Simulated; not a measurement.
# GeSiH4O2 (SMILES [OH][Ge][O][SiH3]): RPA@PBE/def2-SVP

Aim: the electronic atomisation energy of GeSiH4O2 at RPA@PBE/def2-SVP, from 5 runs. 

The calculation is run with an electronic-structure code.

72 further runs of the same task are left out: 72 set aside as unsound or not needed.

## 1. Starting point

GeSiH4O2: 8 atoms, total charge 0, spin state singlet. SMILES: `[OH][Ge][O][SiH3]`. The coordinates come from a PBE0-D4/def2-TZVP relaxation. This is one conformer, not always the lowest.

Bond lengths: O1–Ge2 1.774 Å, Ge2–O3 1.800 Å, O3–Si4 1.640 Å, O1–H5 0.964 Å, Si4–H6 1.486 Å, Si4–H7 1.490 Å, Si4–H8 1.486 Å. Angles: O1–Ge2–O3 96.3°, Ge2–O3–Si4 137.6°, Ge2–O1–H5 112.5°, O3–Si4–H6 109.6°, O3–Si4–H7 110.8°, O3–Si4–H8 109.6°, H6–Si4–H7 108.8°, H6–Si4–H8 109.2°, H7–Si4–H8 108.8°.

## 2. A single-point energy at RPA@PBE/def2-SVP

molecule.yaml reads:

```yaml
basis:
  gaussian:
    orbitals: def2-SVP
crystal:
  periodic: [false, false, false]
  atoms:
    - symbol: O
      position_ang: [1.410100, 2.505300, 0.149500]
    - symbol: Ge
      position_ang: [1.623900, 0.902600, -0.581400]
    - symbol: O
      position_ang: [0.084300, 0.200200, 0.031000]
    - symbol: Si
      position_ang: [-0.715100, -1.229100, -0.056600]
    - symbol: H
      position_ang: [0.587200, 2.577300, 0.646600]
    - symbol: H
      position_ang: [-2.046000, -1.018000, -0.682500]
    - symbol: H
      position_ang: [0.048600, -2.214700, -0.872700]
    - symbol: H
      position_ang: [-0.900800, -1.780800, 1.310300]
hamiltonian:
  xc: {name: PBE}
correlation:
  method: rpa
  frozen_orbitals: {Ge: 9, H: 0, O: 1, Si: 5}
accuracy: high
```

On the command line:

```bash
$ dft run molecule.yaml --threads 1 --pin off --max-ram 3480MiB --events-out events.jsonl --progress --plain --runs-dir runs
```

Log:

```text
Warning: RAYON_NUM_THREADS=1 ignored (pool sized by the plan → 1); use --threads N
Functional definition: PBE
  name "PBE"
  parameter kappa = 0.804
  parameter beta = 0.06672455060314922
  exchange = pbe_x(kappa = kappa, mu = beta*pi^2/3)
  correlation = pbe_c(beta = beta)
2045 factors; integrals over basis functions are off by at most 4.6e-9 eV
mean field evaluation 1: about -68515.6662 eV, gradient 8.0e1 eV
mean field evaluation 2: about -68515.6619 eV, gradient 8.0e1 eV
mean field evaluation 4: about -68525.9554 eV, gradient 2.1e1 eV
mean field evaluation 8: about -68527.2620 eV, gradient 4.8e-1 eV
mean field evaluation 16: about -68527.2597 eV, gradient 2.1e-5 eV
mean field evaluation 32: about -68474.3297 eV, gradient 4.9e1 eV
mean field -68527.25971532 eV, -2518.3303450932 hartree, gradient 5.7e-8 eV, S^2 0.000000; 1 other end points of the search recorded, 0 dependent functions left out
16 core orbitals not correlated: weight in the atoms' cores, before any rotation towards them, 1.000 or more for the frozen orbitals, at most 0.000 for the correlated occupied ones
reference -68461.26394114 eV, -2515.9050451253 hartree; 17, 17 occupied and 65, 65 virtual orbitals, 2045 factors
Total energy: -68490.19966230 eV, -2516.9684132649 hartree
```

It took 15 s on 1 thread of Arm Neoverse V1, shared host; peak memory 0.35 GiB.

## 3. The Ge atom at the same level

molecule.yaml reads:

```yaml
basis:
  gaussian: {orbitals: def2-SVP}
crystal:
  periodic: [false, false, false]
  atoms:
    - {symbol: Ge, position_ang: [0.000000, 0.000000, 0.000000]}
magnetization: {spin_polarized: true, initial_magnetization: 2}
hamiltonian: {xc: pbe}
correlation: {method: rpa, frozen_orbitals: {Ge: 9}}
accuracy: high
```

On the command line:

```bash
$ dft run molecule.yaml --threads 1 --pin off --max-ram 3480MiB --events-out events.jsonl --progress --plain --runs-dir runs
```

Log:

```text
Warning: RAYON_NUM_THREADS=1 ignored (pool sized by the plan → 1); use --threads N
[... 6 set-up lines as earlier in the session ...]
315 factors; integrals over basis functions are off by at most 3.9e-9 eV
mean field evaluation 1: about -56499.9681 eV, gradient 8.7e0 eV
mean field evaluation 2: about -56499.9670 eV, gradient 8.7e0 eV
mean field evaluation 4: about -56500.1171 eV, gradient 6.7e-1 eV
mean field evaluation 8: about -56500.1184 eV, gradient 7.4e-4 eV
mean field evaluation 16: about -56500.0385 eV, gradient 2.9e0 eV
mean field evaluation 32: about -56499.8763 eV, gradient 5.2e0 eV
mean field -56500.11842829 eV, -2076.3410550841 hartree, gradient 1.0e-8 eV, S^2 2.001881; 5 other end points of the search recorded, 0 dependent functions left out
9 core orbitals not correlated: weight in the atoms' cores, before any rotation towards them, 1.000 or more for the frozen orbitals, at most 0.000 for the correlated occupied ones
reference -56464.85356136 eV, -2075.0450951276 hartree; 8, 6 occupied and 15, 17 virtual orbitals, 315 factors
Total energy: -56472.08555760 eV, -2075.3108660875 hartree
```

Wall time 2.8 s (1 thread of Arm Neoverse V1, shared host); peak memory 0.1 GiB.

## 4. The H atom

molecule.yaml reads:

```yaml
crystal:
  periodic: [false, false, false]
  atoms:
    - {symbol: H, position_ang: [0.000000, 0.000000, 0.000000]}
basis:
  gaussian: {orbitals: def2-SVP}
total_charge: 0
magnetization: {spin_polarized: true, initial_magnetization: 1}
hamiltonian: {xc: pbe}
correlation: {method: rpa, frozen_orbitals: {H: 0}}
accuracy: high
```

Run the same way, it converges to -0.51231 Eh (log not shown).

## 5. The O atom at the same level

in.yaml reads:

```yaml
crystal:
  periodic: [false, false, false]
  atoms:
    - {symbol: O, position_ang: [0.000000, 0.000000, 0.000000]}
basis:
  gaussian:
    orbitals: def2-SVP
magnetization:
  spin_polarized: true
  initial_magnetization: 2
hamiltonian:
  xc: pbe
correlation:
  method: rpa
  frozen_orbitals: {O: 1}
accuracy: high
```

On the command line:

```bash
$ dft run in.yaml --threads 1 --pin off --max-ram 3480MiB --events-out events.jsonl --progress --plain --runs-dir runs
```

Log:

```text
Warning: RAYON_NUM_THREADS=1 ignored (pool sized by the plan → 1); use --threads N
[... 6 set-up lines as earlier in the session ...]
95 factors; integrals over basis functions are off by at most 1.3e-9 eV
mean field evaluation 1: about -2038.3337 eV, gradient 7.3e0 eV
mean field evaluation 2: about -2038.3335 eV, gradient 7.3e0 eV
mean field evaluation 4: about -2038.5313 eV, gradient 4.8e-1 eV
mean field evaluation 8: about -2038.5320 eV, gradient 2.5e-5 eV
mean field evaluation 16: about -2038.5309 eV, gradient 1.0e-1 eV
mean field evaluation 32: about -2038.3559 eV, gradient 7.1e0 eV
mean field -2038.53201052 eV, -74.9146696201 hartree, gradient 4.2e-9 eV, S^2 2.001839; 7 other end points of the search recorded, 0 dependent functions left out
1 core orbitals not correlated: weight in the atoms' cores, before any rotation towards them, 1.000 or more for the frozen orbitals, at most 0.000 for the correlated occupied ones
reference -2033.19355782 eV, -74.7184851019 hartree; 4, 2 occupied and 9, 11 virtual orbitals, 95 factors
Total energy: -2038.40830546 eV, -74.9101235430 hartree
```

Run time: 0.91 s. Hardware: 1 thread of Arm Neoverse V1, shared host.

## 6. The Si atom at the same level

input.yaml reads:

```yaml
crystal:
  periodic: [false, false, false]
  atoms:
    - {symbol: Si, position_ang: [0.000000, 0.000000, 0.000000]}
basis:
  gaussian:
    orbitals: def2-SVP
accuracy: high
hamiltonian:
  xc: {name: PBE}
correlation:
  method: rpa
  frozen_orbitals: {Si: 5}
magnetization:
  spin_polarized: true
  initial_magnetization: 2
```

Run the same way, it converges to -288.85953 Eh (log not shown).

## 7. Summary of results

At RPA@PBE/def2-SVP, 16 core orbitals frozen:

```
                                  quantity           value
                    molecule: total energy  -2516.96841 Eh
molecule: RPA correlation energy (valence)     -1063.4 mEh
                     Ge atom: total energy  -2075.31087 Eh
 Ge atom: RPA correlation energy (valence)      -265.8 mEh
Ge atom: ⟨S²⟩ of the reference determinant           2.002
                      H atom: total energy     -0.51231 Eh
            H atom: RPA correlation energy       -13.0 mEh
 H atom: ⟨S²⟩ of the reference determinant           0.750
                      O atom: total energy    -74.91012 Eh
  O atom: RPA correlation energy (valence)      -191.6 mEh
 O atom: ⟨S²⟩ of the reference determinant           2.002
                     Si atom: total energy   -288.85953 Eh
 Si atom: RPA correlation energy (valence)      -110.6 mEh
Si atom: ⟨S²⟩ of the reference determinant           2.003
             electronic atomisation energy       25.267 eV
```

Taking the molecule apart into free atoms costs 25.27 eV (583 kcal/mol), before zero-point energy and without spin-orbit coupling.
